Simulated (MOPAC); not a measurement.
**PM6-D3H4 run of Ge2H2ClOF (SMILES [F][GeH]1[O][GeH]1[Cl])**

Aim: the vertical ionisation energy of Ge2H2ClOF at PM6-D3H4, from 2 runs. 

The calculation is run with MOPAC 23.2.5.

5 further runs of the same task are left out: 5 set aside as unsound or not needed.

### Step 1. Starting point

Ge2H2ClOF has 7 atoms, charge 0, and is taken as a singlet. As SMILES, `[F][GeH]1[O][GeH]1[Cl]`. Geometry: optimised at PM6-D3H4.

Bond lengths: F1–Ge2 1.721 Å, Ge2–O3 1.720 Å, Ge2–Ge4 2.548 Å, O3–Ge4 1.968 Å, Ge4–Cl5 2.146 Å, Ge2–H6 1.465 Å, Ge4–H7 1.505 Å. Some angles: F1–Ge2–O3 113.6°, F1–Ge2–Ge4 109.7°, O3–Ge2–Ge4 50.5°, Ge2–O3–Ge4 87.1°, Ge2–Ge4–O3 42.4°, Ge2–Ge4–Cl5 111.4°, O3–Ge4–Cl5 102.8°, F1–Ge2–H6 112.2°, O3–Ge2–H6 126.6°, Ge4–Ge2–H6 131.0°.

### Step 2. The harmonic vibrations at PM6-D3H4

Contents of input.mop:

```
FORCE THERMO(200,600,200) PM6-D3H4 AUX(PRECISION=6) T=10M THREADS=1
ClFGe2H2O
[F][GeH]1[O][GeH]1[Cl]
F     -2.290582 1     0.013476 1     0.570096 1
Ge    -0.658051 1    -0.105374 1     1.100782 1
O      0.304456 1    -1.156117 1     0.137614 1
Ge     0.912452 1     0.447302 1    -0.827486 1
Cl    -0.078673 1     0.267975 1    -2.722213 1
H     -0.526623 1     0.122198 1     2.542178 1
H      2.375534 1     0.187905 1    -1.065425 1
```

Run with:

```console
$ mopac input.mop
```

input.out, shortened:

```text
MOPAC v23.2.5
PM6-D3H4 CALCULATION RESULTS
[...]
           Empirical Formula: H2 O F Ge2 Cl  =     7 atoms
      MOLECULAR POINT GROUP   :   C1
[...]
 DIPOLE           X         Y         Z       TOTAL
 POINT-CHG.     3.873    -7.363    -0.724     8.351
 HYBRID        -0.546     2.012    -0.355     2.115
 SUM            3.327    -5.350    -1.080     6.392
          GRADIENT NORM =   0.01905
[...]
          ZERO POINT ENERGY      13.933 KCAL/MOL
[...]
 FREQUENCY            70.34         Ge2 -- Ge4         +24.2% (169.0%)      0.5%
[...]
 FREQUENCY            81.81         F 1 -- Ge2         +27.3% (131.7%)      0.0%
[...]
 FREQUENCY           665.06         F 1 -- Ge2         +43.3% ( 68.1%)     91.6%
[...]
 FREQUENCY           732.05         Ge2 -- O 3         +47.2% ( 83.6%)     99.0%
[...]
 FREQUENCY          2297.49         Ge4 -- H 7         +99.8% ( 99.9%)     99.9%
[...]
 FREQUENCY          2425.15         Ge2 -- H 6         +99.8% ( 99.9%)    100.0%
[...]
   TEMP. (K)   PARTITION FUNCTION   H.O.F.    ENTHALPY  HEAT CAPACITY ENTROPY
                                   KCAL/MOL   CAL/MOLE    CAL/K/MOL  CAL/K/MOL
 298.00  VIB.     0.1735D+03                  3214.2185    18.7450    21.0324
         ROT.     0.5285D+06                   888.2803     2.9808    29.1679
         INT.     0.9171D+08                  4102.4988    21.7258    50.2004
         TRA.     0.3104D+28                  1480.4672     4.9680    42.0340
         TOT.                      -91.999    5582.9660    26.6938    92.2343
 200.00  VIB.     0.2703D+02                  1566.0521    14.5430    14.3816
         ROT.     0.2906D+06                   596.1613     2.9808    27.9793
[...]
           FORCE CONSTANT IN CARTESIAN COORDINATES (Millidynes/A)
    ATOM   CHEMICAL       X               Y               Z
   NUMBER   SYMBOL  FORCE CONSTANT  FORCE CONSTANT  FORCE CONSTANT
      1       F        3.860479        0.185594        0.104442
      2      Ge        5.022274        5.981037        1.414918
      3       O        0.842914        3.122487        1.803451
      4      Ge        3.582157        2.022901        2.286232
      5      Cl        1.165208        0.849615        0.319594
      6       H        0.702846        2.362648        0.734547
      7       H        2.512403        0.625880        0.332450
[...]
 * JOB ENDED NORMALLY *
[...]
```

It took 0.1 s on 1 thread of Intel Xeon 6975P-C (Granite Rapids), shared host.

### Step 3. The doublet cation: the energy at PM6-D3H4

Contents of run.mop:

```
PM6-D3H4 1SCF DOUBLET CHARGE=1 DISP AUX(PRECISION=6) T=10M THREADS=1
PM6-D3H4 energy

F -2.290582 1 0.013476 1 0.570096 1
Ge -0.658051 1 -0.105374 1 1.100782 1
O 0.304456 1 -1.156117 1 0.137614 1
Ge 0.912452 1 0.447302 1 -0.827486 1
Cl -0.078673 1 0.267975 1 -2.722213 1
H -0.526623 1 0.122198 1 2.542178 1
H 2.375534 1 0.187905 1 -1.065425 1
```

Run with:

```console
$ mopac run.mop
```

run.out, shortened:

```text
MOPAC v23.2.5
PM6-D3H4 CALCULATION RESULTS
[...]
           Empirical Formula: H2 O F Ge2 Cl  =     7 atoms
      MOLECULAR POINT GROUP   :   C1
[...]
     SCF FIELD WAS ACHIEVED
[...]
                              SUM =         99.08493 KCAL/MOL = FINAL HEAT OF FORMATION
          TOTAL ENERGY            =      -1196.64682 EV
          ELECTRONIC ENERGY       =      -2892.17446 EV
          CORE-CORE REPULSION     =       1695.52764 EV
          COSMO AREA              =        143.03 SQUARE ANGSTROMS
          COSMO VOLUME            =        141.21 CUBIC ANGSTROMS
          IONIZATION POTENTIAL    =         14.165103 EV
          ALPHA SOMO LUMO (EV)    =        -14.165 -6.626
          BETA  SOMO LUMO (EV)    =        -15.423 -8.079
          NO. OF ALPHA ELECTRONS  =         15
          NO. OF BETA  ELECTRONS  =         14
          MOLECULAR WEIGHT        =        217.6466         POINT GROUP:  C1
[...]
                             CARTESIAN COORDINATES
   1    F       -2.290582000     0.013476000     0.570096000
   2   Ge       -0.658051000    -0.105374000     1.100782000
   3    O        0.304456000    -1.156117000     0.137614000
   4   Ge        0.912452000     0.447302000    -0.827486000
   5   Cl       -0.078673000     0.267975000    -2.722213000
   6    H       -0.526623000     0.122198000     2.542178000
   7    H        2.375534000     0.187905000    -1.065425000
           Empirical Formula: H2 O F Ge2 Cl  =     7 atoms
      MOLECULAR POINT GROUP   :   C1
[...]
              NET ATOMIC CHARGES AND DIPOLE CONTRIBUTIONS
  ATOM NO.   TYPE          CHARGE      No. of ELECS.   s-Pop       p-Pop       d-Pop
    1          F          -0.424007        7.4240     1.96399     5.46002
    2         Ge           1.378433        2.6216     1.14501     1.47656
    3          O          -0.664615        6.6646     1.82670     4.83792
    4         Ge           0.654442        3.3456     1.34269     2.00287
    5         Cl          -0.118257        7.1183     1.99759     5.11706     0.00360
    6          H           0.052326        0.9477     0.94767
    7          H           0.121677        0.8783     0.87832
 DIPOLE           X         Y         Z       TOTAL
 POINT-CHG.     3.971     3.998     6.021     8.246
 HYBRID        -0.511    -0.729    -1.225     1.514
 SUM            3.460     3.270     4.796     6.757
[...]
 * JOB ENDED NORMALLY *
[...]
```

Wall time 0.04 s (1 thread of Intel Xeon 6975P-C (Granite Rapids), shared host).

### Step 4. Outcome

Level: PM6-D3H4.

```
                                          quantity           value
                run 2, PM6-D3H4: heat of formation  -92.0 kcal/mol
       run 2, PM6-D3H4: lowest harmonic wavenumber         70 cm⁻¹
      run 2, PM6-D3H4: highest harmonic wavenumber       2425 cm⁻¹
                run 2, PM6-D3H4: zero-point energy     58.3 kJ/mol
                      doublet cation: total energy    -43.97596 Eh
        doublet cation: HOMO energy (over α and β)       -14.16 eV
        doublet cation: LUMO energy (over α and β)        -8.08 eV
                 doublet cation: dispersion energy    -2.86 kJ/mol
                 doublet cation: heat of formation   99.1 kcal/mol
                              doublet cation: ⟨S²⟩           0.770
vertical ionisation energy (to the doublet cation)        8.286 eV
```

Removing an electron at fixed nuclei costs 8.29 eV (191 kcal/mol). All 15 modes (run 2, PM6-D3H4) are real, so the shape is a minimum at this level.
